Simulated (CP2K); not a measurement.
# C4H8Sn (SMILES C#[C][SnH]([CH3])[CH3]): GFN1-xTB

What is the vertical singlet–triplet gap of C4H8Sn at GFN1-xTB? 

The results are computed with CP2K 2026.2.

1 further run of the same task is left out (set aside as unsound or not needed).

**1. The structure to begin with**

C4H8Sn has 13 atoms, charge 0, and is taken as a singlet. As SMILES, `C#[C][SnH]([CH3])[CH3]`. Geometry: a rough force-field guess.

Bond lengths: C1–C2 1.142 Å, C2–Sn3 2.073 Å, Sn3–C4 2.179 Å, Sn3–C5 2.134 Å, C1–H6 1.135 Å, Sn3–H7 1.792 Å, C4–H8 1.095 Å, C4–H9 1.060 Å, C4–H10 1.185 Å, C5–H11 1.093 Å, C5–H12 1.110 Å, C5–H13 1.133 Å. Some angles: C1–C2–Sn3 179.4°, C2–Sn3–C4 110.1°, C2–Sn3–C5 111.0°, C4–Sn3–C5 110.5°, C2–C1–H6 177.7°, C2–Sn3–H7 110.0°, C4–Sn3–H7 105.4°, C5–Sn3–H7 109.8°, Sn3–C4–H8 110.3°, Sn3–C4–H9 112.6°.

**2. Energy and gradient at GFN1-xTB**

Contents of molecule.pdb:

```
HETATM    1 C    MOL A   1      -1.355   2.761   0.036  1.00  0.00           C
HETATM    2 C    MOL A   1      -0.709   1.829  -0.101  1.00  0.00           C
HETATM    3 Sn   MOL A   1       0.473   0.142  -0.330  1.00  0.00          SN
HETATM    4 C    MOL A   1       1.109  -0.595   1.619  1.00  0.00           C
HETATM    5 C    MOL A   1      -0.570  -1.381  -1.400  1.00  0.00           C
HETATM    6 H    MOL A   1      -2.017   3.678   0.132  1.00  0.00           H
HETATM    7 H    MOL A   1       1.984   0.564  -1.196  1.00  0.00           H
HETATM    8 H    MOL A   1       1.629   0.194   2.173  1.00  0.00           H
HETATM    9 H    MOL A   1       1.677  -1.488   1.552  1.00  0.00           H
HETATM   10 H    MOL A   1       0.115  -0.871   2.202  1.00  0.00           H
HETATM   11 H    MOL A   1       0.057  -2.273  -1.472  1.00  0.00           H
HETATM   12 H    MOL A   1      -1.471  -1.630  -0.801  1.00  0.00           H
HETATM   13 H    MOL A   1      -0.900  -0.964  -2.401  1.00  0.00           H
END
```

Contents of job.inp:

```
&GLOBAL
    PROJECT_NAME job
    RUN_TYPE ENERGY_FORCE
    PRINT_LEVEL MEDIUM
&END GLOBAL
&FORCE_EVAL
    METHOD Quickstep
    &DFT
        &QS
            METHOD XTB
            EPS_DEFAULT 1.0E-10
            &XTB
                GFN_TYPE 1
                CHECK_ATOMIC_CHARGES F
            &END XTB
        &END QS
        # cluster boundary conditions
        &POISSON
            PERIODIC NONE
            POISSON_SOLVER ANALYTIC
        &END POISSON
        &SCF
            SCF_GUESS ATOMIC
            EPS_SCF 1.0E-06
            MAX_SCF 30
            &OT
                MINIMIZER DIIS
                PRECONDITIONER FULL_ALL
            &END OT
            &OUTER_SCF
                EPS_SCF 1.0E-06
                MAX_SCF 10
            &END OUTER_SCF
        &END SCF
        &PRINT
            &MOMENTS
                PERIODIC F
                REFERENCE COM
                MAX_MOMENT 1
            &END MOMENTS
            &MO_CUBES
                NLUMO 3
                NHOMO -1
                WRITE_CUBE F
            &END MO_CUBES
            &HIRSHFELD OFF
            &END HIRSHFELD
        &END PRINT
    &END DFT
    # structure
    &SUBSYS
        # box in angstrom
        &CELL
            ABC 12 14 12.6
            PERIODIC NONE
        &END CELL
        &TOPOLOGY
            COORD_FILE_NAME molecule.pdb
            COORD_FILE_FORMAT PDB
            CONN_FILE_FORMAT OFF
            &CENTER_COORDINATES
            &END CENTER_COORDINATES
        &END TOPOLOGY
    &END SUBSYS
    &PRINT
        &FORCES ON
        &END FORCES
    &END PRINT
&END FORCE_EVAL
```

Run with:

```sh
$ OMP_NUM_THREADS=1 cp2k.psmp -i job.inp > job.out 2>&1
```

Output:

```text
CP2K| version string:                                       CP2K version 2026.2
[...]
 GLOBAL| Method name                                                        CP2K
[...]
 GLOBAL| Run type                                                   ENERGY_FORCE
[...]
                             - Atoms:                                         13
[...]
                             - Spherical basis functions:                     41
[...]
 Number of electrons:                                                         28
[...]
     1 OT DIIS     0.15E+00    0.0     0.01096560       -15.1227432644 -1.51E+01
[...]
     8 OT DIIS     0.15E+00    0.0     0.00000037       -15.1266342848 -1.43E-10
  *** SCF run converged in     8 steps ***
[...]
 TB_DIPOLE| Moment [Debye]         -0.01830785      -0.23809347      -0.16890518
 TB_DIPOLE| Derivative [a.u.]       0.00000000       0.00000000       0.00000000
[...]
 ENERGY| Total FORCE_EVAL ( QS ) energy [hartree]            -15.126634284760168
 FORCES| Atomic forces [hartree/bohr]
 FORCES|   Atom     x               y               z               |f|
 FORCES|      1 -1.15391666E-01  1.63025136E-01  2.08275280E-02   2.00813888E-01
 FORCES|      2  8.70037466E-02 -1.22397943E-01 -1.84513681E-02   1.51298914E-01
 FORCES|      3  3.30797323E-02 -2.25304826E-03 -2.60357423E-03   3.32584353E-02
 FORCES|      4 -5.21518632E-02  8.99583887E-03  2.36439553E-02   5.79635970E-02
 FORCES|      5 -2.20900494E-02  2.99690715E-03 -1.12797847E-02   2.49837002E-02
 FORCES|      6  2.45232519E-02 -3.32383442E-02 -2.37213711E-03   4.13739585E-02
 FORCES|      7 -1.79894466E-02 -1.58260735E-03  7.92244956E-03   1.97202952E-02
 FORCES|      8 -2.93525486E-03 -8.67810796E-03 -2.59747677E-03   9.52219326E-03
 FORCES|      9  1.06303670E-02 -9.92175260E-03 -1.40249282E-03   1.46086572E-02
 FORCES|     10  4.05746367E-02  1.19914647E-02 -1.96636847E-02   4.66557270E-02
 FORCES|     11 -5.68106666E-03  6.42515014E-03 -5.63213186E-03   1.02605059E-02
 FORCES|     12  1.10137140E-02  1.41136584E-03 -1.15952325E-02   1.60543846E-02
 FORCES|     13  9.41389854E-03 -1.67740593E-02  2.32039499E-02   3.01399045E-02
[...]
```

Run time: 0.42 s. Hardware: 1 thread of Arm Neoverse V1, shared host.

**3. The triplet, same level**

molecule.pdb is that of step 2.

Contents of job.inp:

```
&FORCE_EVAL
   METHOD QS
   &DFT
      MULTIPLICITY 3
      LSD T
      &QS
         METHOD XTB
         EPS_DEFAULT 1.0E-10
         &XTB
            GFN_TYPE 1
            CHECK_ATOMIC_CHARGES F
         &END XTB
      &END QS
      &POISSON
         PERIODIC NONE
         POISSON_SOLVER ANALYTIC
      &END POISSON
      &SCF
         SCF_GUESS ATOMIC
         EPS_SCF 1.0E-06
         MAX_SCF 100
         &DIAGONALIZATION
            ALGORITHM STANDARD
         &END DIAGONALIZATION
         &MIXING
            METHOD BROYDEN_MIXING
            ALPHA 0.2
            NBUFFER 8
         &END MIXING
      &END SCF
      &PRINT
         &MOMENTS
            PERIODIC F
            REFERENCE COM
            MAX_MOMENT 1
         &END MOMENTS
         &MO ON
            ENERGIES T
            OCCUPATION_NUMBERS T
            NDIGITS 6
            &EACH
               QS_SCF 0
            &END EACH
            ADD_LAST NUMERIC
         &END MO
         &HIRSHFELD OFF
         &END HIRSHFELD
      &END PRINT
   &END DFT
   &SUBSYS
      &CELL
         ABC 12 14 12.6
         PERIODIC NONE
      &END CELL
      &TOPOLOGY
         COORD_FILE_NAME molecule.pdb
         COORD_FILE_FORMAT PDB
         CONN_FILE_FORMAT OFF
         &CENTER_COORDINATES
         &END CENTER_COORDINATES
      &END TOPOLOGY
   &END SUBSYS
   &PRINT
      &FORCES ON
      &END FORCES
   &END PRINT
&END FORCE_EVAL

&GLOBAL
   PROJECT job
   RUN_TYPE ENERGY_FORCE
   PRINT_LEVEL MEDIUM
&END GLOBAL
```

Run with:

```sh
$ OMP_NUM_THREADS=1 cp2k.psmp -i job.inp > job.out 2>&1
```

Output:

```text
CP2K| version string:                                       CP2K version 2026.2
[...]
 GLOBAL| Method name                                                        CP2K
[...]
 GLOBAL| Run type                                                   ENERGY_FORCE
[...]
                             - Atoms:                                         13
[...]
                             - Spherical basis functions:                     41
[...]
 Number of electrons:                                                         15
[...]
     1 NoMix/Diag. 0.20E+00    0.0     0.30361065       -14.8890095281 -1.49E+01
[...]
    56 Broy./Diag. 0.20E+00    0.0     0.00000077       -14.9119048000 -1.09E-07
  *** SCF run converged in    56 steps ***
[...]
 TB_DIPOLE| Moment [Debye]          0.36522103      -0.87053891       0.08041095
 TB_DIPOLE| Derivative [a.u.]       0.00000000       0.00000000       0.00000000
[...]
 ENERGY| Total FORCE_EVAL ( QS ) energy [hartree]            -14.911905019459271
 FORCES| Atomic forces [hartree/bohr]
 FORCES|   Atom     x               y               z               |f|
 FORCES|      1 -1.45635573E-01  2.01976187E-01  2.80183422E-02   2.50577588E-01
 FORCES|      2  1.30591033E-01 -1.29092957E-01 -4.30422811E-02   1.88604473E-01
 FORCES|      3  4.80225199E-03  1.79797897E-02  3.18764528E-03   1.88810896E-02
 FORCES|      4 -1.83916512E-02 -2.02200013E-02  9.34974606E-02   9.74108641E-02
 FORCES|      5 -5.21501062E-02 -5.32171664E-02 -5.45056582E-02   9.23177510E-02
 FORCES|      6  1.82064496E-02 -3.51120115E-02  2.13170757E-03   3.96089931E-02
 FORCES|      7 -8.69201766E-03  8.97454496E-03  2.12359132E-03   1.26729345E-02
 FORCES|      8 -3.71745736E-03 -4.79323556E-03 -8.95577598E-03   1.08166779E-02
 FORCES|      9  9.28192958E-03 -8.47974757E-03 -5.56885300E-03   1.37503622E-02
 FORCES|     10  3.95793382E-02  1.54752293E-02 -2.97846241E-02   5.18953810E-02
 FORCES|     11 -3.58520819E-03  9.46703095E-03 -3.04742229E-03   1.05719050E-02
 FORCES|     12  1.76271668E-02  8.09838089E-03 -8.38786520E-03   2.11342628E-02
 FORCES|     13  1.20838451E-02 -1.10560435E-02  2.43337328E-02   2.93323364E-02
[...]
```

Wall time 0.46 s (1 thread of Arm Neoverse V1, shared host).

**4. Outcome**

Level: GFN1-xTB.

| quantity | value |
| --- | --- |
| singlet: total energy | -15.12663 Eh |
| singlet: dipole moment (from atomic charges alone) | 0.29 D |
| singlet: HOMO energy | -11.79 eV |
| singlet: dispersion energy | -11.46 kJ/mol |
| singlet: largest force on an atom | 10.326 eV/Å |
| triplet: total energy | -14.91191 Eh |
| triplet: dipole moment (from atomic charges alone) | 0.95 D |
| triplet: HOMO energy (highest over α and β) | -6.08 eV |
| triplet: dispersion energy | -11.46 kJ/mol |
| triplet: largest force on an atom | 12.885 eV/Å |
| vertical energy of the triplet above the singlet | 5.843 eV |

What this shows: The method runs without spin polarisation, so open shells lack the exchange term that lowers high spin: such gaps come out too high and can have the wrong sign. At this shape the triplet lies 5.84 eV (135 kcal/mol) above the singlet. The dipole (singlet) comes from point charges on the atoms alone, without atomic dipoles, so it is partial. The dipole (triplet) comes from point charges on the atoms alone, without atomic dipoles, so it is partial.
